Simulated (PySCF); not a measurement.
# CH5BNO− (SMILES [BH3-]NC=O), step by step

We compute a transition-state search (HF/6-31G), then a single-point energy, then the energy (TPSS/ma-def2-TZVP) of CH5BNO−. The job is set up through a Python script.

The results are computed with PySCF 2.14.0.

### 1 Starting point

The species is CH5BNO− (9 atoms), typed as a singlet with charge -1. SMILES: `[BH3-]NC=O`. The run starts from this shape.

Bond lengths: B1–N2 1.576 Å, N2–C3 1.312 Å, C3–O4 1.222 Å, B1–H5 1.221 Å, B1–H7 1.209 Å, N2–H8 1.008 Å, C3–H9 1.142 Å. Angles: B1–N2–C3 130.7°, N2–C3–O4 130.0°, B1–N2–H8 114.5°, C3–N2–H8 114.9°, N2–B1–H5 105.3°, N2–B1–H7 109.5°, N2–C3–H9 112.3°, O4–C3–H9 117.7°, H5–B1–H7 110.4°.

### 2 A saddle-point search at HF/6-31G (density fitting with cc-pvdz-jkfit, max memory mb 1860) (run 1)

input.py

```python
from pyscf import gto, scf
from pyscf.geomopt.geometric_solver import kernel as optimise

mol = gto.Mole()
mol.atom = [
    ('B', (-0.378250, 0.733820, -0.899230)),
    ('N', (-0.119080, -0.487600, 0.061710)),
    ('C', (0.602880, -0.578590, 1.153030)),
    ('O', (1.272430, 0.268560, 1.724380)),
    ('H', (-1.138520, 0.313390, -1.756660)),
    ('H', (-0.730539, 0.748971, 0.506716)),
    ('H', (0.665950, 1.084270, -1.397170)),
    ('H', (-0.583500, -1.340010, -0.211570)),
    ('H', (0.573660, -1.626940, 1.606090)),
]
mol.max_memory = 1860
mol.verbose = 3
mol.charge = -1
mol.basis = '6-31g'
mol.build()

mf = scf.RHF(mol)
mf = mf.density_fit(auxbasis='cc-pvdz-jkfit')
converged, mol_eq = optimise(mf, maxsteps=60, transition=True, hessian=True)
print('converged:', converged)
print(mol_eq.tostring())

mf.reset(mol_eq)
mol = mol_eq
mf.kernel()
energy = mf.e_tot
print('E = %.10f Eh' % energy)
```

Launch:

```sh
OMP_NUM_THREADS=1 python input.py
```

The program printed:

```text
converged SCF energy = -194.548051075754

[... 98 lines left out ...]
Ground State Electronic Energy    : E0                        =  -194.54805108 au (   -122080.7452 kcal/mol)
[... 257 lines left out ...]
converged SCF energy = -194.595813675661
[... 285 lines left out ...]
converged SCF energy = -194.620372639376
[... 285 lines left out ...]
converged SCF energy = -194.680492996798
[... 286 lines left out ...]
converged SCF energy = -194.696696517788
[... 212 lines left out ...]
Geometry optimization failed to converge in 60 iterations
[... 6 lines left out ...]
converged SCF energy = -194.698922082705
E = -194.6989220827 Eh
```

Wall time 2 min (1 thread of Intel Xeon at 2.50GHz (Skylake/Cascade Lake), shared host); peak memory 0.27 GiB.

No converged result was reached.

### 3 The energy at HF/6-31G (density fitting with cc-pvdz-jkfit, max memory mb 1860) (run 4)

calc.py

```python
from pyscf import gto, scf

mol = gto.M(
    atom=[
    ('B', (-0.378250, 0.733820, -0.899230)),
    ('N', (-0.119080, -0.487600, 0.061710)),
    ('C', (0.602880, -0.578590, 1.153030)),
    ('O', (1.272430, 0.268560, 1.724380)),
    ('H', (-1.138520, 0.313390, -1.756660)),
    ('H', (-0.895560, 1.633100, -0.280580)),
    ('H', (0.665950, 1.084270, -1.397170)),
    ('H', (-0.583500, -1.340010, -0.211570)),
    ('H', (0.573660, -1.626940, 1.606090)),
],
    spin=0,
    verbose=3,
    charge=-1,
    basis='6-31g',
    max_memory=1860,
)

mf = scf.RHF(mol)
mf = mf.density_fit(auxbasis='cc-pvdz-jkfit')
mf.kernel()

e_tot = mf.e_tot
print('E = %.10f Eh' % e_tot)
```

Launch:

```sh
OMP_NUM_THREADS=1 python calc.py
```

The program printed:

```text
converged SCF energy = -194.697410049974
E = -194.6974100500 Eh
```

Run time: 3.3 s. Hardware: 1 thread of Intel Xeon at 2.50GHz (Skylake/Cascade Lake), shared host; peak memory 0.11 GiB.

### 4 The energy at TPSS/ma-def2-TZVP (Coulomb fitting set, IEF-PCM diethylether, max memory mb 1860) (run 6)

start.xyz

```xyz
9
CH5BNO
B     -0.378250     0.733820    -0.899230
N     -0.119080    -0.487600     0.061710
C      0.602880    -0.578590     1.153030
O      1.272430     0.268560     1.724380
H     -1.138520     0.313390    -1.756660
H     -0.895560     1.633100    -0.280580
H      0.665950     1.084270    -1.397170
H     -0.583500    -1.340010    -0.211570
H      0.573660    -1.626940     1.606090
```

input.py

```python
from pyscf import gto, dft, solvent

molecule = gto.M(
    atom='start.xyz',
    max_memory=1860,
    verbose=3,
    basis='ma-def2-tzvp',
    charge=-1,
    symmetry=True,
)

mf = dft.RKS(molecule)
mf.xc = 'tpss'
mf = mf.density_fit(auxbasis='def2-universal-jfit')
mf = mf.PCM()
mf.with_solvent.method = 'IEF-PCM'
mf.with_solvent.eps = 4.24
mf.kernel()

energy = mf.e_tot
print('Final energy', energy)
```

Launch:

```sh
OMP_NUM_THREADS=1 python input.py
```

The program printed:

```text
WARN: PCM is an experimental feature. It is still in testing.
Features and APIs may be changed in the future.

converged SCF energy = -196.191127767516
Final energy -196.19112776751552
```

Wall time 3.5 min (1 thread of Intel Xeon at 2.50GHz (Skylake/Cascade Lake), shared host); peak memory 0.73 GiB.

### 5 What came out

| quantity | value |
| --- | --- |
| run 4, HF/6-31G: total energy | -194.69741 Eh |
| run 4, HF/6-31G: HOMO energy | -4.31 eV |
| run 4, HF/6-31G: LUMO energy | 10.44 eV |
| run 4, HF/6-31G: HOMO–LUMO gap | 14.75 eV |
| run 6, TPSS/ma-def2-TZVP: total energy | -196.19113 Eh |
| run 6, TPSS/ma-def2-TZVP: HOMO energy | -4.22 eV |
| run 6, TPSS/ma-def2-TZVP: LUMO energy | 0.57 eV |
| run 6, TPSS/ma-def2-TZVP: HOMO–LUMO gap | 4.78 eV |
| run 6, TPSS/ma-def2-TZVP: solvent term in the energy | -194.5 kJ/mol |
| run 1, HF/6-31G | no result (not converged) |

In words: Mulliken charges (run 6, TPSS/ma-def2-TZVP) run from -0.61 on O4 to +0.24 on H8. 1 of the 3 runs gave no usable result.
